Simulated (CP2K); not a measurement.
# CH3GaO (SMILES O=[CH][GaH2]) at PM6

Aim: the vertical electron affinity of CH3GaO at PM6, from 2 runs. 

The results are computed with CP2K 2026.2.

1 further run of the same task is left out (set aside as unsound or not needed).

### 1 Starting point

The species is CH3GaO (6 atoms), meant as a singlet with charge 0. As SMILES, `O=[CH][GaH2]`. The shape comes from GFN2-xTB, which is rough for such elements, and wasn't checked as a minimum.

Bond lengths: O1–C2 1.211 Å, C2–Ga3 2.075 Å, C2–H4 1.113 Å, Ga3–H5 1.576 Å, Ga3–H6 1.611 Å. Angles: O1–C2–Ga3 104.9°, O1–C2–H4 118.9°, Ga3–C2–H4 136.2°, C2–Ga3–H5 106.8°, C2–Ga3–H6 131.3°, H5–Ga3–H6 121.9°.

### 2 Energy and forces at PM6

molecule.xyz reads:

```xyz
6

O      0.423880    -1.684220    -0.321510
C     -0.515640    -0.983970    -0.014840
Ga     0.255690     0.940830     0.067200
H     -1.509210    -1.458250     0.148660
H      1.785780     0.834160    -0.296160
H     -0.440500     2.351440     0.416650
```

gas.inp reads:

```
&FORCE_EVAL
  METHOD QS
  &DFT
    &QS
      METHOD PM6
      EPS_DEFAULT 1.0E-10
      &SE
        &COULOMB
          CUTOFF [angstrom] 50
          RC_RANGE [angstrom] 0
        &END COULOMB
        &EXCHANGE
          CUTOFF [angstrom] 50
          RC_RANGE [angstrom] 0
        &END EXCHANGE
      &END SE
    &END QS
    # no periodic images
    &POISSON
      PERIODIC NONE
      POISSON_SOLVER ANALYTIC
    &END POISSON
    # SCF settings
    &SCF
      SCF_GUESS ATOMIC
      EPS_SCF 1.0E-06
      MAX_SCF 150
      &DIAGONALIZATION
        ALGORITHM STANDARD
      &END DIAGONALIZATION
      &MIXING
        METHOD DIRECT_P_MIXING
        ALPHA 0.4
      &END MIXING
    &END SCF
    # extra output
    &PRINT
      &MOMENTS
        PERIODIC F
        REFERENCE COM
        MAX_MOMENT 1
      &END MOMENTS
      &MO ON
        ENERGIES T
        OCCUPATION_NUMBERS T
        NDIGITS 6
        &EACH
          QS_SCF 0
        &END EACH
        ADD_LAST NUMERIC
      &END MO
      &HIRSHFELD OFF
      &END HIRSHFELD
    &END PRINT
  &END DFT
  &SUBSYS
    # vacuum box
    &CELL
      ABC 15.3 16 12.7
      PERIODIC NONE
    &END CELL
    &TOPOLOGY
      COORD_FILE_NAME molecule.xyz
      COORD_FILE_FORMAT XYZ
      &CENTER_COORDINATES
      &END CENTER_COORDINATES
    &END TOPOLOGY
  &END SUBSYS
  &PRINT
    &FORCES ON
    &END FORCES
  &END PRINT
&END FORCE_EVAL

&GLOBAL
  PROJECT gas
  RUN_TYPE ENERGY_FORCE
  PRINT_LEVEL MEDIUM
&END GLOBAL
```

Run with:

```console
OMP_NUM_THREADS=1 cp2k.psmp gas.inp > gas.out
```

The program printed:

```text
CP2K| version string:                                       CP2K version 2026.2
[...]
 GLOBAL| Method name                                                        CP2K
[...]
 GLOBAL| Run type                                                   ENERGY_FORCE
[...]
                             - Atoms:                                          6
[...]
                             - Spherical basis functions:                     15
[...]
 Number of electrons:                                                         16
[...]
     1 P_Mix/Diag. 0.40E+00    0.0     0.76486558       -15.0823027406 -1.51E+01
[...]
    18 DIIS/Diag.  0.40E-07    0.0     0.00000025       -18.8474830489 -2.42E-12
  *** SCF run converged in    18 steps ***
  Core-core repulsion energy [eV]:                            617.10847811936833
  Core Hamiltonian energy [eV]:                              -825.75280155020073
  Two-electron integral energy [eV]:                         -608.44354508495087
  Electronic energy [eV]:                                   -1129.97457409267622
  Total energy [eV]:                                         -512.86609597330789
  Atomic reference energy [eV]:                               512.86358499888081
  Heat of formation [kcal/mol]:                                -0.05790445046916
[...]
 SE_DIPOLE| Moment [Debye]          1.70919083      -1.64873899      -0.60906283
 SE_DIPOLE| Derivative [a.u.]       0.00000000       0.00000000       0.00000000
 ENERGY| Total FORCE_EVAL ( QS ) energy [hartree]            -18.847483048890901
 FORCES| Atomic forces [hartree/bohr]
 FORCES|   Atom     x               y               z               |f|
 FORCES|      1 -9.67133627E-03 -6.23933453E-03  1.33558843E-03   1.15865369E-02
 FORCES|      2  2.66997394E-02  1.39548045E-02 -4.10113370E-03   3.04044725E-02
 FORCES|      3 -4.55698336E-03  1.33415365E-02  2.85520101E-03   1.43845356E-02
 FORCES|      4  2.40308814E-03  1.50118739E-02  1.40792994E-03   1.52680535E-02
 FORCES|      5 -2.80468689E-02  1.34776964E-03  6.56392246E-03   2.88362344E-02
 FORCES|      6  1.31723610E-02 -3.74166500E-02 -8.06150815E-03   4.04784475E-02
 FORCES| Sum    -2.77555756E-17 -5.55111512E-16 -1.11022302E-16
 FORCES| Total atomic force                                       5.66784893E-16
[...]
```

It took 0.46 s on 1 thread of Arm Neoverse N1, shared host; peak memory 0.14 GiB.

### 3 The doublet anion, same level

molecule.xyz is that of step 2.

molecule.inp reads:

```
&GLOBAL
  PROJECT molecule
  RUN_TYPE ENERGY_FORCE
  PRINT_LEVEL MEDIUM
&END GLOBAL

&FORCE_EVAL
  METHOD Quickstep
  &DFT
    CHARGE -1
    MULTIPLICITY 2
    UNRESTRICTED_KOHN_SHAM T
    &QS
      METHOD PM6
      EPS_DEFAULT 1.0E-10
      &SE
        &COULOMB
          CUTOFF [angstrom] 50
          RC_RANGE [angstrom] 0
        &END COULOMB
        &EXCHANGE
          CUTOFF [angstrom] 50
          RC_RANGE [angstrom] 0
        &END EXCHANGE
      &END SE
    &END QS
    &POISSON
      PERIODIC NONE
      POISSON_SOLVER ANALYTIC
    &END POISSON
    &SCF
      SCF_GUESS ATOMIC
      EPS_SCF 1.0E-06
      MAX_SCF 80
      ADDED_MOS 8
      &DIAGONALIZATION
        ALGORITHM STANDARD
      &END DIAGONALIZATION
      &MIXING
        METHOD DIRECT_P_MIXING
        ALPHA 0.4
      &END MIXING
    &END SCF
    &PRINT
      &MOMENTS
        PERIODIC F
        REFERENCE COM
        MAX_MOMENT 1
      &END MOMENTS
      &MO ON
        ENERGIES T
        OCCUPATION_NUMBERS T
        NDIGITS 6
        &EACH
          QS_SCF 0
        &END EACH
        ADD_LAST NUMERIC
      &END MO
      &HIRSHFELD OFF
      &END HIRSHFELD
    &END PRINT
  &END DFT
  &SUBSYS
    &CELL
      ABC 15.3 16 12.7
      PERIODIC NONE
    &END CELL
    &TOPOLOGY
      COORD_FILE_NAME molecule.xyz
      COORD_FILE_FORMAT XYZ
      &CENTER_COORDINATES
      &END CENTER_COORDINATES
    &END TOPOLOGY
  &END SUBSYS
  &PRINT
    &FORCES ON
    &END FORCES
  &END PRINT
&END FORCE_EVAL
```

Run with:

```console
OMP_NUM_THREADS=1 cp2k.psmp molecule.inp > molecule.out
```

The program printed:

```text
CP2K| version string:                                       CP2K version 2026.2
[...]
 GLOBAL| Method name                                                        CP2K
[...]
 GLOBAL| Run type                                                   ENERGY_FORCE
[...]
 *** WARNING in qs_environment.F:2191 :: More ADDED_MOs requested for beta ***
 *** spin than available.                                                  ***
 *** WARNING in qs_environment.F:2210 :: More added MOs requested than     ***
 *** available. The full set of unoccupied MOs will be used. Use           ***
 *** 'ADDED_MOS -1' to always use all available MOs and to get rid of this ***
[...]
                             - Atoms:                                          6
[...]
                             - Spherical basis functions:                     15
[...]
 Number of electrons:                                                          9
[...]
     1 P_Mix/Diag. 0.40E+00    0.0     0.39896813       -15.2781360448 -1.53E+01
[...]
    25 DIIS/Diag.  0.35E-06    0.0     0.00000086       -18.8975653505 -2.87E-12
  *** SCF run converged in    25 steps ***
  Core-core repulsion energy [eV]:                            617.10847811936833
  Core Hamiltonian energy [eV]:                              -851.55324637142792
  Two-electron integral energy [eV]:                         -559.56827291113530
  Electronic energy [eV]:                                   -1131.33738282699551
  Total energy [eV]:                                         -514.22890470762729
  Atomic reference energy [eV]:                               512.86358499888081
  Heat of formation [kcal/mol]:                               -31.48502294393582
[...]
 SE_DIPOLE| Moment [Debye]          1.86519170      -0.54099285      -0.49724333
 SE_DIPOLE| Derivative [a.u.]       0.00000000       0.00000000       0.00000000
 ENERGY| Total FORCE_EVAL ( QS ) energy [hartree]            -18.897565350531679
 FORCES| Atomic forces [hartree/bohr]
 FORCES|   Atom     x               y               z               |f|
 FORCES|      1  2.63030391E-03 -3.34556713E-02 -5.10750219E-03   3.39453534E-02
 FORCES|      2  2.66065772E-02  6.04795561E-02  2.17101636E-03   6.61090006E-02
 FORCES|      3 -1.20817627E-02  5.36817905E-03  3.46540264E-03   1.36673096E-02
 FORCES|      4  3.82790324E-03  1.24496945E-02  7.36315881E-04   1.30456850E-02
 FORCES|      5 -3.77686806E-02  1.54384684E-03  8.82559778E-03   3.88168504E-02
 FORCES|      6  1.67856591E-02 -4.63856052E-02 -1.00908305E-02   5.03508449E-02
 FORCES| Sum     7.91033905E-16  5.55111512E-17 -1.52655666E-16
 FORCES| Total atomic force                                       8.07539398E-16
[...]
```

Run time: 0.51 s. Hardware: 1 thread of Arm Neoverse N1, shared host; peak memory 0.14 GiB.

### 4 Summary of results

Level: PM6.

```
                                                 quantity           value
                             singlet CH3GaO: total energy    -18.84748 Eh
                            singlet CH3GaO: dipole moment          2.45 D
                              singlet CH3GaO: HOMO energy        -9.32 eV
singlet CH3GaO: heat of formation at this unrelaxed shape   -0.1 kcal/mol
                 singlet CH3GaO: largest force on an atom      2.081 eV/Å
                              doublet anion: total energy    -18.89757 Eh
        doublet anion: HOMO energy (highest over α and β)        -1.51 eV
         doublet anion: LUMO energy (lowest over α and β)         4.50 eV
 doublet anion: heat of formation at this unrelaxed shape  -31.5 kcal/mol
                  doublet anion: largest force on an atom      3.399 eV/Å
        vertical electron affinity (to the doublet anion)        1.363 eV
```

What this shows: At fixed nuclei the extra electron is bound by 1.36 eV (31 kcal/mol). The largest force (singlet CH3GaO) is 2.08 eV/Å: the shape isn't a stationary point for this species at this level. A minimal valence basis can't be trusted even for the sign of an electron affinity.
